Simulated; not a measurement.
# VSb2: one candidate structure, part 2 of 2

Aim: relax VSb2 from this start, CaC2 type (I4/mmm, No. 139), and see where it ends.

DFT PBE, scalar-relativistic, plane waves, PAW. Earlier steps stand in the parts before.

## (4) Relaxing cell and atoms

input.yaml

```yaml
crystal:
  lattice:
    - [-1.6564012778, 1.6564012778, 6.3083751217]
    - [1.6564012778, -1.6564012778, 6.3083751217]
    - [1.6564012778, 1.6564012778, -6.3083751217]
  atoms:
    - { symbol: V, position: [0.0, 0.0, 0.0], spin: 1.91 }
    - { symbol: Sb, position: [0.6317641767, 0.6317641767, 0.0] }
    - { symbol: Sb, position: [0.3682358233, 0.3682358233, 0.0] }
basis:
  ecutwfc: 420
kpoints:
  mp_grid: { grid: [20, 20, 20] }
hamiltonian:
  xc: pbe
scf:
  occupations: { method: gaussian, width: 0.1 }
output:
  forces: true
  stress: true
  eigenvalues: true
  populations: true
magnetization:
  spin_polarized: true
relax:
  adjacent_minimum: "off"
  f_tol: 0.01
  max_steps: 80
  cell: { stress_tol: 0.05 }
```

On the command line:

```console
$ dft run input.yaml --threads 1 --pin off --max-ram 2560MiB --backend cpu --events-out ev --progress --plain --runs-dir out
```

Standard output:

```text
Warning: RAYON_NUM_THREADS=1 ignored (pool sized by the plan → 1); use --threads N
basis.fft_grid_basis auto: the FFT boxes are laid along the combinations [[1, 0, 1], [0, 1, 1], [0, 0, 1]] of the cell's own vectors, 3.313, 3.313 and 6.729 Å long. The dense box has 24×24×45 points. Along the cell's own vectors, as sized, it would have 45×45×45, 3.52 times as many. Of the 16 symmetry operations that the crystal satisfies within crystal.symmetry.tolerance (time reversal apart; of a slab, those that keep its plane) the dense box along the cell's own vectors carries 16, and the one as laid loses 12 of those. basis.fft_grid_basis: typed keeps the cell's own vectors: state it where this run's energies or levels are differenced outside the engine with another run's, or held beside a run that keeps those vectors.
Engine: dft, aarch64-unknown-linux-gnu
Pseudopotentials: kind: paw
Pseudopotential: V, paw, valence charge 13, recommended cutoff 420 eV (normal), V.paw
Pseudopotential: Sb, paw, valence charge 15, recommended cutoff 420 eV (normal), Sb.paw
Functional definition: PBE
  parameter kappa = 0.804
  parameter beta = 0.06672455060314922
  exchange = pbe_x(kappa = kappa, mu = beta*pi^2/3)
  correlation = pbe_c(beta = beta)
Crystal: 3 atoms, lattice volume = 69.232 Å³
Basis set: ecut = 420 eV, 1385 PW (Γ), FFT grids on a1+a3, a2+a3, a3, exchange–correlation on 48×48×90 points (8 copies of the dense FFT grid, shifted against one another)
Bands: 27, of which v1, the nominal top of the filled ones, is band 22 counted from 1 (21 counted from 0)
Symmetry: 16 space group operations
Space group: I4/mmm (ITA 139), of the structure as read, at distance tolerance 4.1e-5 Å
Magnetic group: BNS 139.531 (UNI 1191), of the structure as read, at distance tolerance 4.1e-5 Å
k-points: 641 of 8000
Non-local potential: V, projectors of the file, l = 0: 3, l = 1: 2, l = 2: 3, l = 3: 1
Non-local potential: Sb, projectors of the file, l = 0: 2, l = 1: 2, l = 2: 2, l = 3: 2
PAW form: soft (Blöchl's): semilocal exchange-correlation on the pseudo side does not see the compensation charge
PAW one-centre angular grid: V, 590 points (default); XC on 64 Gauss nodes
PAW one-centre angular grid: Sb, 590 points (default); XC on 64 Gauss nodes
Initial density: superposition of atomic densities (chi_scale 0.1, normalization cell)
Starting moments: Σ|m| = 1.91 μB on 1 of 3 sites
Initial wavefunctions: pseudopotential atomic-orbital guess
Functional: x = pbe(κ = 0.804, μ = 0.2195149727645171), c = pbe(β = 0.06672455060314922)
iter 1 solved again at ethr=2.92e-3 eV; its pass at ethr=3.10e-3 eV (dr2=1.26e0 eV) is discarded
SCF iter   1: F=—  HF=-15880.804317 eV  |F-HF|=—  |Δ(HF+E_count)|=         —  Δρ=1.49e-2 (↑1.49e-2 ↓1.27e-2)  dr2=1.26e0  dr2_m=4.75e-2  M=1.809 μB ∫|m|=1.907 μB  β_m=0.30  ethr=2.92e-3  ⟨swp⟩=1.0  Hψ=184716  notcnv=0
Mixer restart at iter 1: flushing history
preconditioner: auto → Kerker (q_TF=auto, 2.520 Å⁻¹)  [metal: Δε(μ)=0.001 eV  Ē_g=6.479 eV  σ=0.100 eV  W_gap=0.00  n_scr=20 (ndim 8)  ℏωp=17.3 eV  f_vac=0.000  D(μ)=3.08/eV (n_scr^D=24)]
spin=Collinear: Kerker preconditioning applied to the charge; magnetization (m = ρ↑ − ρ↓) channel mixes plain (no charge-response kernel on spin).
SCF iter   2: F=—  HF=-15880.908406 eV  |F-HF|=—  |Δ(HF+E_count)|=   1.04e-1  Δρ=1.14e-2 (↑1.13e-2 ↓1.14e-2)  dr2=1.23e0  dr2_m=2.31e-2  M=1.825 μB ∫|m|=1.938 μB  β_m=0.65  ethr=2.92e-3  ⟨swp⟩=1.0  Hψ=34614  notcnv=0
SCF iter   3: F=—  HF=-15881.143124 eV  |F-HF|=—  |Δ(HF+E_count)|=   2.35e-1  Δρ=8.43e-3 (↑8.43e-3 ↓8.05e-3)  dr2=9.15e-1  dr2_m=4.55e-3  M=1.850 μB ∫|m|=1.986 μB  β_m=0.64  ethr=2.86e-3  ⟨swp⟩=2.0  Hψ=42495  notcnv=0  defer=6
SCF iter   4: F=—  HF=-15881.019980 eV  |F-HF|=—  |Δ(HF+E_count)|=   1.23e-1  Δρ=6.69e-3 (↑6.69e-3 ↓4.93e-3)  dr2=9.34e-2  dr2_m=1.11e-3  M=1.899 μB ∫|m|=2.051 μB  β_m=0.91  ethr=2.13e-3  ⟨swp⟩=2.6  Hψ=53010  notcnv=0  defer=732
SCF iter   5: F=—  HF=-15881.063101 eV  |F-HF|=—  |Δ(HF+E_count)|=         —  Δρ=3.10e-3 (↑3.10e-3 ↓2.97e-3)  dr2=3.50e-2  dr2_m=1.88e-4  M=1.916 μB ∫|m|=2.072 μB  β_m=0.91  ethr=2.17e-4  ⟨swp⟩=2.0  Hψ=48843  notcnv=0  defer=930
Mixer restart at iter 5: flushing history
SCF iter   6: F=—  HF=-15881.068607 eV  |F-HF|=—  |Δ(HF+E_count)|=   5.51e-3  Δρ=4.96e-3 (↑4.96e-3 ↓1.69e-3)  dr2=8.00e-3  dr2_m=5.69e-3  M=1.981 μB ∫|m|=2.144 μB  β_m=0.73  ethr=8.14e-5  ⟨swp⟩=2.0  Hψ=68297  notcnv=0  defer=931
SCF iter   7: F=—  HF=-15881.067084 eV  |F-HF|=—  |Δ(HF+E_count)|=   1.52e-3  Δρ=1.12e-3 (↑1.12e-3 ↓8.63e-4)  dr2=6.42e-4  dr2_m=4.95e-4  M=1.965 μB ∫|m|=2.128 μB  β_m=0.88  ethr=1.86e-5  ⟨swp⟩=2.0  Hψ=72513  notcnv=0  defer=913
SCF iter   8: F=—  HF=-15881.067247 eV  |F-HF|=—  |Δ(HF+E_count)|=   1.63e-4  Δρ=1.04e-3 (↑1.04e-3 ↓2.11e-4)  dr2=8.19e-4  dr2_m=2.22e-4  M=1.982 μB ∫|m|=2.148 μB  β_m=0.94  ethr=1.49e-6  ⟨swp⟩=2.0  Hψ=44680  notcnv=0  defer=913
SCF iter   9: F=—  HF=-15881.067226 eV  |F-HF|=—  |Δ(HF+E_count)|=   2.14e-5  Δρ=1.35e-4 (↑1.35e-4 ↓1.21e-4)  dr2=2.99e-5  dr2_m=8.22e-6  M=1.981 μB ∫|m|=2.147 μB  β_m=0.97  ethr=1.49e-6  ⟨swp⟩=2.0  Hψ=60885  notcnv=0  defer=913
SCF iter  10: F=—  HF=-15881.067234 eV  |F-HF|=—  |Δ(HF+E_count)|=   8.34e-6  Δρ=5.78e-5 (↑5.78e-5 ↓2.29e-5)  dr2=4.28e-6  dr2_m=3.24e-7  M=1.982 μB ∫|m|=2.148 μB  β_m=0.93  ethr=6.96e-8  ⟨swp⟩=2.4  Hψ=53777  notcnv=0  defer=913
SCF iter  11: F=—  HF=-15881.067234 eV  |F-HF|=—  |Δ(HF+E_count)|=   1.54e-7  Δρ=8.27e-6 (↑7.08e-6 ↓8.27e-6)  dr2=4.55e-7  dr2_m=2.38e-9  M=1.982 μB ∫|m|=2.148 μB  β_m=0.96  ethr=9.96e-9  ⟨swp⟩=2.5  Hψ=61933  notcnv=0  defer=913
SCF iter  12: F=—  HF=-15881.067234 eV  |F-HF|=—  |Δ(HF+E_count)|=   2.90e-9  Δρ=3.68e-6 (↑3.15e-6 ↓3.68e-6)  dr2=5.01e-8  dr2_m=8.96e-10  M=1.982 μB ∫|m|=2.148 μB  β_m=0.98  ethr=1.06e-9  ⟨swp⟩=2.0  Hψ=41359  notcnv=0  defer=913
iter 13 did not close the SCF: its close was put off until two iterations running show no level that it waits for move by more than its bar (scf_convergence_deferred on its scf_iter line)
SCF iter  13: F=-15881.067234 eV  HF=-15881.067234 eV  |F-HF|=5.38e-9  |Δ(HF+E_count)|=   3.74e-9  Δρ=1.87e-6 (↑1.87e-6 ↓7.56e-7)  dr2=6.39e-9  dr2_m=2.88e-10  M=1.982 μB ∫|m|=2.148 μB  β_m=0.99  ethr=1.16e-10  ⟨swp⟩=5.5  Hψ=117946  notcnv=0
iter 14 did not close the SCF: its close was put off until two iterations running show no level that it waits for move by more than its bar (scf_convergence_deferred on its scf_iter line)
SCF iter  14: F=-15881.067234 eV  HF=-15881.067234 eV  |F-HF|=1.67e-10  |Δ(HF+E_count)|=  4.87e-10  Δρ=1.99e-7 (↑1.99e-7 ↓1.73e-7)  dr2=2.03e-10  dr2_m=3.04e-12  M=1.982 μB ∫|m|=2.148 μB  β_m=1.00  ethr=1.49e-11  ⟨swp⟩=1.5  Hψ=78430  notcnv=0
SCF iter  15: F=-15881.067234 eV  HF=-15881.067234 eV  |F-HF|=4.18e-10  |Δ(HF+E_count)|=  2.18e-11  Δρ=4.60e-7 (↑4.60e-7 ↓1.32e-7)  dr2=4.55e-10  dr2_m=1.95e-11  M=1.982 μB ∫|m|=2.148 μB  ethr=1.00e-12  ⟨swp⟩=1.0  Hψ=81956  notcnv=0
SCF 1 converged in 15 iterations: F = -15881.067234 eV  dr2 = 4.55e-10
relax step   1: F+E_penalty+E_count = -15881.06723381 eV  Δ(F+E_penalty+E_count) = +0.000e0 eV  max|allowed force component| = 3.799e-2 eV/Å  Δτ_max = 0.0000 Å  P = +0.136 GPa  Ω = 69.232 Å³  (15 SCF iters, dr2 threshold 1.00e-7 eV, accepted)
[... from here on, the SCF cycles and remarks between the steps are left out ...]
relax step   2: F+E_penalty+E_count = -15881.07039145 eV  Δ(F+E_penalty+E_count) = -3.158e-3 eV  max|allowed force component| = 3.392e-2 eV/Å  Δτ_max = 0.0045 Å  P = +0.096 GPa  Ω = 69.374 Å³  energy of the carried Pulay correction = -3.839e-5 eV  (8 SCF iters, dr2 threshold 3.00e-7 eV, accepted)
relax step   3: F+E_penalty+E_count = -15881.05144728 eV  Δ(F+E_penalty+E_count) = +1.894e-2 eV  max|allowed force component| = 2.623e-1 eV/Å  Δτ_max = 0.0439 Å  P = -0.031 GPa  Ω = 69.318 Å³  energy of the carried Pulay correction = -2.317e-5 eV  (10 SCF iters, dr2 threshold 3.00e-7 eV, rejected (line search))
relax step   4: F+E_penalty+E_count = -15881.07298613 eV  Δ(F+E_penalty+E_count) = -2.595e-3 eV  max|allowed force component| = 4.249e-2 eV/Å  Δτ_max = 0.0124 Å  P = -0.034 GPa  Ω = 70.203 Å³  energy of the carried Pulay correction = -2.621e-4 eV  (12 SCF iters, accepted)
relax step   5: F+E_penalty+E_count = -15881.07358343 eV  Δ(F+E_penalty+E_count) = -5.973e-4 eV  max|allowed force component| = 1.163e-2 eV/Å  Δτ_max = 0.0150 Å  P = +0.049 GPa  Ω = 69.704 Å³  energy of the carried Pulay correction = -1.277e-4 eV  (8 SCF iters, dr2 threshold 1.13e-7 eV, accepted)
relax step   6: F+E_penalty+E_count = -15881.07361821 eV  Δ(F+E_penalty+E_count) = -3.479e-5 eV  max|allowed force component| = 8.908e-4 eV/Å  Δτ_max = 0.0033 Å  P = +0.001 GPa  Ω = 69.832 Å³  energy of the carried Pulay correction = -1.624e-4 eV  (7 SCF iters, dr2 threshold 1.39e-8 eV, accepted)
relax step   7: F+E_penalty+E_count = -15881.07377378 eV  Δ(F+E_penalty+E_count) = -1.556e-4 eV  max|allowed force component| = 1.024e-3 eV/Å  Δτ_max = 0.0000 Å  P = +0.002 GPa  Ω = 69.832 Å³  stress off target by 6.62e-3 GPa  SCF on the basis re-selected at this cell (its energy is not comparable with the rows above)  (8 SCF iters)
basis re-selected at this cell: Δ(F+E_penalty+E_count) = -1.556e-4 eV, ΔP = +0.000 GPa vs the last step (what re-selecting the basis moved, of the pressure what is left beyond the Pulay correction that the steps carried, after the strain that the cell walked since its last selection, with what the two solves' SCF thresholds leave and, on support functions, any second-order correction that the steps lacked; it is no measure of the basis error at this ecutwfc). The dense FFT grid was sized anew with the basis: this SCF ran on 24×24×48 points, the steps before it on 24×24×45, so part of this shift can come from that change (see relax.cell in the input reference). This SCF's stress stands 6.62e-3 GPa from its target on what of the cell is left free (relax.cell.stress_tol is 5.00e-2 GPa) and its largest allowed force component is 1.02e-3 eV/Å (relax.f_tol is 1.00e-2 eV/Å): within both
SCF converged after 8 iterations
Magnetization: 2.1080 μB (22.5540 up, 20.4460 down)
Absolute magnetization: 2.2874 μB (∫|ρ↑−ρ↓|, with the PAW one-centre terms)
Spin contamination: 0.0747 ħ² per cell (⟨S²⟩ above its minimum at these occupations)
Per-site moments (μB) at R_I (Å): [(1.8728997071750801, 1.1897781238251486), (-0.010077176249405972, 1.1897781238251486), (-0.010077176249406137, 1.1897781238251486)]
Free energy (F): -15881.073774 eV
Harris-Foulkes:  -15881.073774 eV  (|F-HF|=5.46e-12)
Internal energy: -15881.060375 eV  (E = F + TS)
E sigma→0 (E₀):  -15881.067074 eV
Entropy (-TS):   -0.013399 eV (-4.466 meV/atom)
Fermi energy:    11.997217 eV
--- Per-component energies (eV) ---
  E_band       = -477.655867
  E_kinetic    = 749.797197
  E_local      = -4320.018256  (includes V_loc(G=0)·N_el)
  E_nonlocal   = 682.650648
  E_hartree    = 1978.881846
  E_xc         = -406.924349
  E_vxc        = -357.319188  (∫ρ·V_xc dr)
  E_paw        = -10266.033301  (= ΣΔE_a)
  E_vpaw       = -1190.530330  (= ΣTr[D̂ρ^β])
  E_aug_tail   = 0.000266  (compensation charges beyond the density's cutoff)
  E_ewald      = -4299.414424
  E_smearing   = -0.013399  (= −TS)
  E_closure    = -0.000000  (closes the sum)
  Σ components = -15881.073774   (vs F -15881.073774, Δ=0.00e0)
--- Forces (eV/Å), atoms counted from 1 ---
  atom   1  V     -0.00000000     0.00000000     0.00000000
  atom   2  Sb     0.00000000    -0.00000000    -0.00102442
  atom   3  Sb     0.00000000     0.00000000     0.00102442
  max |Σ_I F_I| component: 8.67e-19 eV/Å
--- Stress (GPa, compression-positive) ---
        0.005666       0.000000       0.000000
        0.000000       0.005666       0.000000
       -0.000000      -0.000000      -0.006620
  P = ⅓ Tr σ = 0.0016 GPa (0.016 kbar)
--- Band table (eV; the first three rows and the last of 1282) ---
  k-point 0 ↑: bands = ["-52.8034", "-26.6962", "-26.6398", "-26.6398", "-16.9374", "-16.9364", "-16.8548", "-16.8517", "-16.8490", "-16.8232", "-16.8218", "-16.8218", "-16.8199", "-16.8199", "-0.0880", "1.9757", "6.2353", "10.3585", "11.2294", "11.2294", "11.3951", "12.1508", "13.6399", "14.4541", "14.4541", "16.0019", "16.0019"]
[... 3 lines left out ...]
--- Relaxed structure (6 steps of the walk, 5 accepted, 1 SCFs on fresh bases) ---
  F+E_penalty+E_count = -15881.07377378 eV   max|allowed force component| = 1.024e-3 eV/Å   (the final SCF, on the basis selected at the relaxed cell)
  cell:  # Å, volume = 69.8325 Å³
    - [-1.639124255215896, 1.639124255215896, 6.497909050109311]
    - [1.639124255215896, -1.639124255215896, 6.497909050109311]
    - [1.639124255215896, 1.639124255215896, -6.497909050109311]
  atoms:
    - { symbol: V, position: [-6.874684219433864e-20, -6.874684219433854e-20, 9.689328557234325e-35] }
    - { symbol: Sb, position: [0.6320679212428484, 0.6320679212428484, -6.001567365735243e-35] }
    - { symbol: Sb, position: [0.36793207875715156, 0.36793207875715156, -3.7935308757092283e-35] }
--- Löwdin populations: 3 sites ---
  site symbol       q [e]    m [muB]
     0      V     12.5640     2.1662
     1     Sb     15.0972    -0.0512
     2     Sb     15.0972    -0.0512
  spilling = 0.005617 (of n_electrons = 43.000000)
```

It took 22 min on 1 thread of Arm Neoverse V1, shared host; peak memory 1.8 GiB.

Relaxation path:

| step | E - E(step 1) (eV/cell) | largest force component (eV/Å) | pressure (GPa) | volume (Å³) |
| --- | --- | --- | --- | --- |
| 1 | 0.0000 | 0.0380 | 0.14 | 69.23 |
| 2 | -0.0032 | 0.0339 | 0.10 | 69.37 |
| 3 | 0.0158 | 0.2623 | -0.03 | 69.32 |
| 4 | -0.0058 | 0.0425 | -0.03 | 70.20 |
| 5 | -0.0063 | 0.0116 | 0.05 | 69.70 |
| 6 | -0.0064 | 0.0009 | 0.00 | 69.83 |
| 7 | -0.0065 | 0.0010 | 0.00 | 69.83 |

Step 1 is the start. Step 7 repeats the geometry before it on a plane-wave basis chosen anew for that cell, so its energy need not be comparable with the rows above. Step 3 was tried and not accepted.

Lengths and angles in the start's conventional setting:

|  | before | after | change |
| --- | --- | --- | --- |
| a (Å) | 3.313 | 3.278 | -1.0 % |
| b (Å) | 3.313 | 3.278 | -1.0 % |
| c (Å) | 12.617 | 12.996 | +3.0 % |
| volume (Å³/atom) | 23.08 | 23.28 | +0.9 % |
| shortest distance (Å) | 2.872 | 2.884 | +0.4 % |
| space group (0.01 Å) | I4/mmm | I4/mmm | same |

The run keeps the 16 symmetry operations of the start, so it could not have lowered the symmetry.

By site:

| atom | moment in the atom's sphere (μB) | Löwdin electrons |
| --- | --- | --- |
| V1 | 1.87 | 12.56 |
| Sb2 | -0.01 | 15.10 |
| Sb3 | -0.01 | 15.10 |

The Löwdin counts miss 0.24 of the 43 electrons, which the atomic orbitals do not span, so they are no charges.

## (5) Changed: occupations.method fermi_dirac, occupations.width 0.005

input.yaml

```yaml
crystal:
  lattice:
    - [-1.6391242552, 1.6391242552, 6.4979090501]
    - [1.6391242552, -1.6391242552, 6.4979090501]
    - [1.6391242552, 1.6391242552, -6.4979090501]
  atoms:
    - { symbol: V, position: [0.0, 0.0, 0.0], spin: 1.91 }
    - { symbol: Sb, position: [0.6320679212, 0.6320679212, 0.0] }
    - { symbol: Sb, position: [0.3679320788, 0.3679320788, 0.0] }
basis:
  ecutwfc: 420
kpoints:
  mp_grid: { grid: [20, 20, 20] }
hamiltonian:
  xc: pbe
scf:
  occupations: { method: fermi_dirac, width: 0.005 }
output:
  forces: true
  eigenvalues: true
  stress: true
magnetization:
  spin_polarized: true
```

On the command line:

```console
$ dft run input.yaml --threads 1 --pin off --max-ram 2560MiB --backend cpu --events-out ev --progress --plain --runs-dir out
```

Standard output, shortened:

```text
Warning: RAYON_NUM_THREADS=1 ignored (pool sized by the plan → 1); use --threads N
[...]
[... 4 set-up lines as earlier in the session ...]
[...]
Crystal: 3 atoms, lattice volume = 69.832 Å³
Basis set: ecut = 420 eV, 1361 PW (Γ), FFT grids on a1+a3, a2+a3, a3, exchange–correlation on 48×48×96 points (8 copies of the dense FFT grid, shifted against one another)
Bands: 27, of which v1, the nominal top of the filled ones, is band 22 counted from 1 (21 counted from 0)
[... 2 set-up lines as earlier in the session ...]
Magnetic group: BNS 139.531 (UNI 1191), of the structure as read, at distance tolerance 4.1e-5 Å
k-points: 641 of 8000
[...]
SCF converged after 12 iterations
Magnetization: 2.1189 μB (22.5594 up, 20.4406 down)
Absolute magnetization: 2.3070 μB (∫|ρ↑−ρ↓|, with the PAW one-centre terms)
Spin contamination: 0.0758 ħ² per cell (⟨S²⟩ above its minimum at these occupations)
Per-site moments (μB) at R_I (Å): [(1.8881607058211207, 1.1897781236804073), (-0.011907437717093194, 1.1897781236804077), (-0.011907437717093098, 1.1897781236804073)]
Free energy (F): -15881.067279 eV
[...]
E sigma→0 (E₀):  -15881.067185 eV
Entropy (-TS):   -0.000187 eV (-0.062 meV/atom)
Fermi energy:    11.989035 eV
[...]
--- Forces (eV/Å), atoms counted from 1 ---
  atom   1  V      0.00000000     0.00000000     0.00000000
  atom   2  Sb    -0.00000000     0.00000000    -0.01261519
  atom   3  Sb    -0.00000000     0.00000000     0.01261519
[...]
--- Stress (GPa, compression-positive) ---
        0.081409      -0.000000       0.000000
       -0.000000       0.081409       0.000000
       -0.000000      -0.000000      -0.106896
  P = ⅓ Tr σ = 0.0186 GPa (0.186 kbar)
--- Band table (eV; the first three rows and the last of 1282) ---
[...]
```

Run time: 3.2 min. Hardware: 1 thread of Arm Neoverse V1, shared host; peak memory 1.7 GiB.

| run | ending | energy change | pressure (GPa) | gap (eV) | abs. moment (μB) | force (eV/Å) | cycles | time |
| --- | --- | --- | --- | --- | --- | --- | --- | --- |
| step 4 | converged | 0 | 0.0 | 0.00 | 2.29 | 0.00 | - | 22 min |
| variant | converged | 0.0 meV/atom (σ→0) | 0.0 | 0.00 | 2.31 | 0.01 | 12 | 3.2 min |

Changing the smearing hardly moves the energy: 0.0 meV/atom.

## (6) Results

The summary covers parts 1 to 2. Changes of volume or cell count from the first structure of part 1.

Formation energies count from the elements, computed with the same settings in runs not shown here.

| quantity | value |
| --- | --- |
| cell (conventional) | a = 3.278 Å, b = 3.278 Å, c = 12.996 Å, α = 90.00°, β = 90.00°, γ = 90.00° |
| space group | I4/mmm (No. 139) |
| volume | 23.28 Å³/atom |
| gap on the mesh | none (metal) |
| formation energy from the elements | +0.107 eV/atom |
| largest moment | 1.87 μB |

In words: The space group stayed I4/mmm, and from the first guess the volume went from 20.73 to 23.28 Å³/atom. The formation energy of +0.11 eV/atom is positive, so the elements lie lower than this structure; another structure of the compound can lie lower. The runs treat Sb without spin-orbit coupling. Where forces pass 15 eV/Å atoms stand far too close, the PAW spheres overlap strongly and those numbers are rough.
